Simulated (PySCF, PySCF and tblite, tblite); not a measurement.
# C₅H₉O₂S−: a path driven as pyramidal inversion, and NMR exchange

Aim: the barrier and rate of pyramidal inversion in C₅H₉O₂S− (`[CH2-]S(=O)(=O)C=C(C)C`), and what it does to NMR lines.

Programs: PySCF 2.14.0 with density-fitted response routines of our own, and tblite 0.8.0. All values are computed, except where a source is named. Atoms count from 0 throughout.

## (1) The starting structure

17 atoms, charge -1, multiplicity 1; geometry from: force field or distance geometry start.

Bonds of the start (Å): C0–H8 1.08, C0–H9 1.08, C0–S1 1.72, C4–C5 1.36, C4–H10 1.08, C5–C6 1.50, C5–C7 1.51, C6–H11 1.09, C6–H12 1.11, C6–H13 1.09, C7–H14 1.08, C7–H15 1.09, C7–H16 1.10, S1–C4 1.73, S1–O2 1.47, S1–O3 1.45.

## (2) GFN2-xTB relaxation, start minimum

The job: settings as JSON, then the geometry in Å.

```
{"job": {"xc": "GFN2-xTB", "basis": "xTB", "kind": "relax"}, "charge": -1, "multiplicity": 1}
C      2.326000    -0.870700    -0.313300
S      1.690200    -0.009100     1.036400
O      2.218700    -0.676200     2.234700
O      1.931500     1.409500     0.836700
C     -0.007300    -0.347500     0.970000
C     -0.846300     0.124000     0.011300
C     -2.307300    -0.218500     0.076000
C     -0.478700     1.011700    -1.148100
H      2.705900    -0.306600    -1.146200
H      2.437900    -1.937800    -0.238200
H     -0.377900    -0.967300     1.769000
H     -2.614400    -0.765300    -0.821500
H     -2.554400    -0.852400     0.951000
H     -2.905300     0.689200     0.156000
H      0.579300     1.211000    -1.254800
H     -0.816100     0.540800    -2.074900
H     -0.988700     1.977300    -1.054000
```

The run is started by

```sh
$ OMP_NUM_THREADS=1 python ens_run.py task.json out
```

One launch serves the whole session.

The program printed:

```text
step      E/eV     max force
  0    -728.31497    4.124
  1    -728.53819    1.558
  2    -728.60401    0.951
  3    -728.62836    0.480
  4    -728.64416    0.386
  5    -728.66539    0.296
  6    -728.67251    0.276
  7    -728.68229    0.298
  8    -728.69184    0.279
  9    -728.69966    0.190
 10    -728.70455    0.196
 11    -728.70991    0.248
 12    -728.72046    0.342
 13    -728.73859    0.509
 14    -728.75468    0.552
 15    -728.78109    0.382
 16    -728.79820    0.353
 17    -728.81162    0.246
 18    -728.81706    0.417
 19    -728.82457    0.163
 20    -728.82970    0.150
 21    -728.83302    0.183
 22    -728.83551    0.165
 23    -728.83751    0.101
 24    -728.83873    0.063
 25    -728.83922    0.063
 26    -728.83951    0.067
 27    -728.83987    0.063
 28    -728.84030    0.063
 29    -728.84074    0.062
 30    -728.84112    0.059
 31    -728.84153    0.062
 32    -728.84208    0.061
 33    -728.84275    0.070
 34    -728.84334    0.056
 35    -728.84375    0.048
 36    -728.84411    0.047
 37    -728.84460    0.055
 38    -728.84518    0.066
 39    -728.84569    0.061
 40    -728.84608    0.054
 41    -728.84643    0.045
 42    -728.84686    0.056
 43    -728.84729    0.056
 44    -728.84764    0.040
 45    -728.84793    0.040
 46    -728.84823    0.044
 47    -728.84854    0.046
 48    -728.84879    0.045
 49    -728.84897    0.036
 50    -728.84916    0.039
 51    -728.84942    0.045
 52    -728.84973    0.047
 53    -728.85007    0.053
 54    -728.85045    0.069
 55    -728.85096    0.085
 56    -728.85155    0.085
 57    -728.85202    0.060
 58    -728.85225    0.033
 59    -728.85236    0.025
 60    -728.85247    0.030
 61    -728.85262    0.041
 62    -728.85279    0.054
 63    -728.85301    0.047
 64    -728.85329    0.049
 65    -728.85355    0.045
 66    -728.85384    0.045
 67    -728.85412    0.050
 68    -728.85439    0.046
 69    -728.85469    0.047
 70    -728.85500    0.045
 71    -728.85532    0.048
 72    -728.85557    0.060
 73    -728.85590    0.078
 74    -728.85628    0.063
 75    -728.85695    0.055
 76    -728.85728    0.046
 77    -728.85773    0.049
 78    -728.85808    0.054
 79    -728.85861    0.058
 80    -728.85919    0.090
 81    -728.85953    0.087
 82    -728.86015    0.042
 83    -728.86045    0.031
 84    -728.86070    0.029
 85    -728.86088    0.038
 86    -728.86113    0.037
 87    -728.86133    0.036
 88    -728.86150    0.029
 89    -728.86162    0.025
 90    -728.86176    0.029
 91    -728.86192    0.030
 92    -728.86205    0.028
 93    -728.86213    0.018
 94    -728.86218    0.014
 95    -728.86223    0.015
 96    -728.86228    0.019
 97    -728.86232    0.018
 98    -728.86234    0.013
 99    -728.86236    0.014
100    -728.86238    0.010
101    -728.86239    0.008
102    -728.86241    0.011
103    -728.86243    0.014
104    -728.86245    0.014
105    -728.86248    0.013
106    -728.86252    0.016
107    -728.86257    0.017
108    -728.86262    0.021
109    -728.86268    0.021
110    -728.86276    0.019
111    -728.86284    0.021
112    -728.86295    0.026
113    -728.86306    0.027
114    -728.86312    0.046
115    -728.86328    0.027
116    -728.86340    0.023
117    -728.86354    0.025
118    -728.86370    0.029
119    -728.86397    0.043
120    -728.86429    0.047
121    -728.86461    0.037
122    -728.86483    0.030
123    -728.86458    0.081
124    -728.86499    0.023
125    -728.86503    0.018
126    -728.86511    0.017
127    -728.86514    0.019
128    -728.86525    0.024
129    -728.86532    0.022
130    -728.86540    0.020
131    -728.86547    0.023
132    -728.86557    0.024
133    -728.86566    0.022
134    -728.86574    0.018
135    -728.86581    0.021
136    -728.86589    0.026
137    -728.86600    0.030
138    -728.86618    0.033
139    -728.86642    0.037
140    -728.86669    0.043
141    -728.86697    0.046
142    -728.86724    0.049
143    -728.86750    0.045
144    -728.86775    0.047
145    -728.86797    0.044
146    -728.86812    0.041
147    -728.86824    0.039
148    -728.86841    0.039
149    -728.86862    0.053
150    -728.86894    0.068
151    -728.86949    0.069
152    -728.86934    0.237
153    -728.87081    0.081
154    -728.87162    0.064
155    -728.87248    0.134
156    -728.87349    0.153
157    -728.87622    0.154
158    -728.87875    0.102
159    -728.85626    0.759
160    -728.88153    0.091
161    -728.88352    0.083
162    -728.87579    0.636
163    -728.88738    0.061
164    -728.88965    0.078
165    -728.86835    0.689
166    -728.89219    0.103
167    -728.89372    0.064
168    -728.88898    0.428
169    -728.89643    0.055
170    -728.89745    0.069
171    -728.89876    0.147
172    -728.89969    0.079
173    -728.90058    0.046
174    -728.90134    0.050
175    -728.90174    0.042
176    -728.90194    0.033
177    -728.90216    0.024
178    -728.90229    0.018
179    -728.90236    0.015
180    -728.90242    0.015
181    -728.90247    0.011
182    -728.90250    0.011
183    -728.90252    0.010
184    -728.90253    0.007
185    -728.90254    0.007
186    -728.90255    0.005
187    -728.90255    0.005
188    -728.90256    0.004
189    -728.90256    0.003
190    -728.90256    0.002
```

The energy fell by 0.588 eV, and the atoms moved 0.60 Å (root mean square).

## (3) Relaxed scan, inversion

The job: settings as JSON, then the geometry in Å.

```
{"job": {"xc": "GFN2-xTB", "basis": "xTB", "coordinate": [["t", [9, 1, 8, 0], 0.3333333333333333], ["t", [1, 8, 9, 0], 0.3333333333333333], ["t", [8, 9, 1, 0], 0.3333333333333333]], "kind": "drive"}, "charge": -1, "multiplicity": 1}
C      2.097999    -0.719398    -0.728262
S      1.726732    -0.161351     0.860979
O      2.206530    -0.972122     1.997821
O      1.945120     1.284089     1.002948
C     -0.077667    -0.367029     0.989628
C     -0.921411     0.121254     0.094765
C     -2.415593    -0.056363     0.184751
C     -0.401266     0.871954    -1.085836
H      2.958839    -0.149475    -1.073263
H      2.363346    -1.772335    -0.629229
H     -0.392148    -0.926305     1.856845
H     -2.783519    -0.595025    -0.690236
H     -2.691607    -0.612651     1.078556
H     -2.910335     0.916035     0.210709
H     -0.082398     1.869090    -0.788368
H      0.512690     0.334534    -1.410702
H     -1.142310     0.947128    -1.881017
```

The program printed:

```text
point  coordinate     E/eV
  0     29.300     -728.86571
  1     19.900     -728.79444
  2     10.000     -728.73598
  3     -0.100     -728.71922
  4    -10.100     -728.74972
  5    -19.800     -728.81173
  6    -29.400     -728.91801
  7    -37.800     -729.00165
```

The highest point is number 3, 3.4 kcal/mol above the first.

## (4) Nudged elastic band, leg 1

Changed since step 3:

```diff
@@ -1,2 +1,2 @@
-{"job": {"xc": "GFN2-xTB", "basis": "xTB", "coordinate": [["t", [9, 1, 8, 0], 0.3333333333333333], ["t", [1, 8, 9, 0], 0.3333333333333333], ["t", [8, 9, 1, 0], 0.3333333333333333]], "kind": "drive"}, "charge": -1, "multiplicity": 1}
+{"job": {"xc": "GFN2-xTB", "basis": "xTB", "kind": "neb"}, "charge": -1, "multiplicity": 1}
 C      2.097999    -0.719398    -0.728262
```

The program printed:

```text
image   E - E0 / eV
  0       0.0000
  1       0.1841
  2      -0.0122
  3      -0.0339
  4      -0.0622
  5      -0.0942
  6      -0.1030
```

The highest point is number 1, 4.2 kcal/mol above the first.

## (5) Saddle search, leg 1

The job: settings as JSON, then the geometry in Å.

```
{"job": {"xc": "GFN2-xTB", "basis": "xTB", "kind": "saddle"}, "charge": -1, "multiplicity": 1}
C      2.258765    -0.756374    -0.549975
S      1.755701    -0.167045     0.921217
O      2.166727    -0.994838     2.065491
O      2.021817     1.271223     1.038123
C     -0.065690    -0.318518     1.027803
C     -0.902650     0.130188     0.101794
C     -2.395007    -0.077369     0.158784
C     -0.377401     0.880454    -1.079650
H      2.592135    -0.072265    -1.295223
H      2.318566    -1.812971    -0.678021
H     -0.394582    -0.897939     1.876322
H     -2.741885    -0.624875    -0.720208
H     -2.677006    -0.633563     1.050609
H     -2.907218     0.886711     0.173738
H     -0.055948     1.878899    -0.787849
H      0.520354     0.351853    -1.425292
H     -1.116677     0.956428    -1.877663
```

The program printed:

```text
step      E/eV     max force
  0    -728.71846   0.0694
  1    -728.72082   0.0821
  2    -728.72167   0.1145
  3    -728.71923   0.3246
  4    -728.72265   0.0200
  5    -728.72314   0.0843
  6    -728.72302   0.0091
  7    -728.72340   0.0220
  8    -728.72387   0.0320
  9    -728.72440   0.0276
 10    -728.72515   0.0370
 11    -728.72607   0.0313
 12    -728.72736   0.0824
 13    -728.72667   0.0148
 14    -728.72756   0.0275
 15    -728.72857   0.0362
 16    -728.72964   0.0257
 17    -728.73129   0.0553
 18    -728.73029   0.0141
 19    -728.73130   0.0207
 20    -728.73228   0.0273
 21    -728.73324   0.0211
 22    -728.73474   0.0367
 23    -728.73618   0.0475
 24    -728.73765   0.0485
 25    -728.73920   0.0421
 26    -728.74127   0.0455
 27    -728.74345   0.0633
 28    -728.74576   0.0491
 29    -728.74873   0.0525
 30    -728.75137   0.0736
 31    -728.75379   0.0624
 32    -728.75642   0.0779
 33    -728.75864   0.0804
 34    -728.75841   0.2560
 35    -728.75952   0.0398
 36    -728.76049   0.0244
 37    -728.76162   0.0388
 38    -728.76239   0.0568
 39    -728.76227   0.0850
 40    -728.76177   0.2026
 41    -728.76302   0.0365
 42    -728.76318   0.0297
 43    -728.76310   0.0311
 44    -728.76326   0.0042
 45    -728.76326   0.0032
lowest wavenumbers (cm-1): -578.3 35.1 96.0 133.5 181.0 198.2
```

Point group C1; 1 imaginary mode, 578i cm⁻¹, carried by H9, H8, C0. It was not shown to link both ends.

## (6) Saddle search, leg 1

The job: settings as JSON, then the geometry in Å.

```
{"job": {"xc": "GFN2-xTB", "basis": "xTB", "kind": "saddle"}, "charge": -1, "multiplicity": 1}
C      2.290335    -0.753230    -0.543022
S      1.756416    -0.169354     0.917826
O      2.167574    -1.002622     2.056990
O      2.020859     1.268472     1.040271
C     -0.068112    -0.314815     1.030900
C     -0.905011     0.130962     0.105261
C     -2.397500    -0.077142     0.159112
C     -0.379326     0.877547    -1.078211
H      2.595057    -0.066717    -1.297442
H      2.311714    -1.808737    -0.689145
H     -0.400574    -0.885178     1.884366
H     -2.741797    -0.621896    -0.722546
H     -2.679843    -0.640008     1.046207
H     -2.912299     0.885556     0.177861
H     -0.057046     1.876277    -0.788917
H      0.517722     0.349391    -1.423110
H     -1.118167     0.951495    -1.876402
```

The program printed:

```text
step      E/eV     max force
  0    -728.71922   0.0733
  1    -728.72074   0.0788
  2    -728.72151   0.1157
  3    -728.71896   0.3295
  4    -728.72251   0.0192
  5    -728.72294   0.0819
  6    -728.72289   0.0091
  7    -728.72329   0.0224
  8    -728.72376   0.0297
  9    -728.72429   0.0255
 10    -728.72502   0.0363
 11    -728.72592   0.0313
 12    -728.72717   0.0813
 13    -728.72650   0.0148
 14    -728.72737   0.0275
 15    -728.72835   0.0362
 16    -728.72941   0.0257
 17    -728.73104   0.0549
 18    -728.73006   0.0141
 19    -728.73105   0.0207
 20    -728.73202   0.0273
 21    -728.73297   0.0211
 22    -728.73447   0.0361
 23    -728.73591   0.0475
 24    -728.73737   0.0491
 25    -728.73892   0.0433
 26    -728.74098   0.0460
 27    -728.74316   0.0633
 28    -728.74548   0.0491
 29    -728.74848   0.0512
 30    -728.75112   0.0799
 31    -728.75360   0.0627
 32    -728.75625   0.0817
 33    -728.75848   0.0814
 34    -728.75750   0.2909
 35    -728.75932   0.0252
 36    -728.76031   0.0273
 37    -728.76123   0.0234
 38    -728.76209   0.0595
 39    -728.76173   0.0084
 40    -728.76223   0.0260
 41    -728.76196   0.0041
lowest wavenumbers (cm-1): -583.3 31.9 99.0 135.5 172.4 193.0
```

Point group C1; 1 imaginary mode, 583i cm⁻¹, carried by H9, H8, C0. It was not shown to link both ends.

## (7) Shieldings, start: PBE0/pcSseg-1

The job: settings as JSON, then the geometry in Å.

```
{"job": {"kind": "nmr", "xc": "PBE0", "basis": "pcSseg-1", "pop": false}, "charge": -1, "multiplicity": 1}
C      2.097999    -0.719398    -0.728262
S      1.726732    -0.161351     0.860979
O      2.206530    -0.972122     1.997821
O      1.945120     1.284089     1.002948
C     -0.077667    -0.367029     0.989628
C     -0.921411     0.121254     0.094765
C     -2.415593    -0.056363     0.184751
C     -0.401266     0.871954    -1.085836
H      2.958839    -0.149475    -1.073263
H      2.363346    -1.772335    -0.629229
H     -0.392148    -0.926305     1.856845
H     -2.783519    -0.595025    -0.690236
H     -2.691607    -0.612651     1.078556
H     -2.910335     0.916035     0.210709
H     -0.082398     1.869090    -0.788368
H      0.512690     0.334534    -1.410702
H     -1.142310     0.947128    -1.881017
```

The program printed:

```text
coarse grid: 14808 points
cycle   1  E = -743.5630753985  dE =  1.567e+00  |g| = 1.181e+00  |ddm| = 3.948e+00
cycle   2  E = -743.1282840747  dE =  4.348e-01  |g| = 1.945e+00  |ddm| = 3.423e+00
cycle   3  E = -743.8171775335  dE = -6.889e-01  |g| = 2.800e-01  |ddm| = 2.487e+00
cycle   4  E = -743.8360028526  dE = -1.883e-02  |g| = 6.142e-02  |ddm| = 3.975e-01
cycle   5  E = -743.8367782855  dE = -7.754e-04  |g| = 2.534e-02  |ddm| = 8.198e-02
cycle   6  E = -743.8369378472  dE = -1.596e-04  |g| = 4.829e-03  |ddm| = 3.070e-02
cycle   7  E = -743.8369425305  dE = -4.683e-06  |g| = 2.435e-03  |ddm| = 6.900e-03
final grid: 138552 points
cycle   8  E = -743.9087031370  dE = -2.368e-05  |g| = 1.383e-02  |ddm| = 3.882e-02
cycle   9  E = -743.9086379898  dE =  6.515e-05  |g| = 2.204e-02  |ddm| = 3.742e-02
cycle  10  E = -743.9087450925  dE = -1.071e-04  |g| = 2.490e-03  |ddm| = 2.471e-02
cycle  11  E = -743.9087462967  dE = -1.204e-06  |g| = 2.555e-04  |ddm| = 2.165e-03
cycle  12  E = -743.9087463092  dE = -1.253e-08  |g| = 1.545e-04  |ddm| = 5.089e-04
cycle  13  E = -743.9087463141  dE = -4.923e-09  |g| = 5.142e-05  |ddm| = 1.755e-04
cycle  14  E = -743.9087463147  dE = -5.573e-10  |g| = 1.493e-05  |ddm| = 6.222e-05
converged SCF energy = -743.9087463147

GIAO shielding tensors (ppm)
atom      isotropic    diamagn.    paramagn.     s11        s22        s33       span
  0 C      150.944     252.993    -102.049    114.899    123.082    214.851     99.952
  1 S      150.183    1049.654    -899.471     27.966    209.687    212.896    184.930
  2 O       81.227     401.607    -320.380     30.911     79.543    133.228    102.317
  3 O      131.206     403.329    -272.123     71.887    143.215    178.514    106.627
  4 C       37.786     260.374    -222.588    -45.900     59.581     99.677    145.577
  5 C       47.224     262.071    -214.847    -65.824     43.606    163.891    229.715
  6 C      157.880     247.715     -89.835    135.639    150.647    187.354     51.715
  7 C      169.280     249.623     -80.343    149.948    173.820    184.072     34.123
  8 H       30.521      30.486       0.034     27.931     28.535     35.095      7.164
  9 H       31.036      31.012       0.024     26.965     28.469     37.672     10.707
 10 H       25.468      35.970     -10.502     22.594     24.754     29.057      6.464
 11 H       30.101      30.207      -0.106     26.839     28.341     35.123      8.283
 12 H       30.316      31.037      -0.721     26.463     29.141     35.345      8.883
 13 H       29.870      29.767       0.104     26.134     28.218     35.259      9.124
 14 H       30.344      31.597      -1.254     25.092     29.022     36.918     11.826
 15 H       21.689      27.312      -5.623     13.838     16.458     34.771     20.933
 16 H       31.336      32.044      -0.707     27.015     30.917     36.077      9.062
```

Run time: 65 s. Hardware: 1 thread of Intel Xeon Platinum 8488C, shared host; peak memory 0.91 GiB.

Key values: HOMO -0.69 eV, LUMO 4.19 eV.

[end of part 1 of 2]
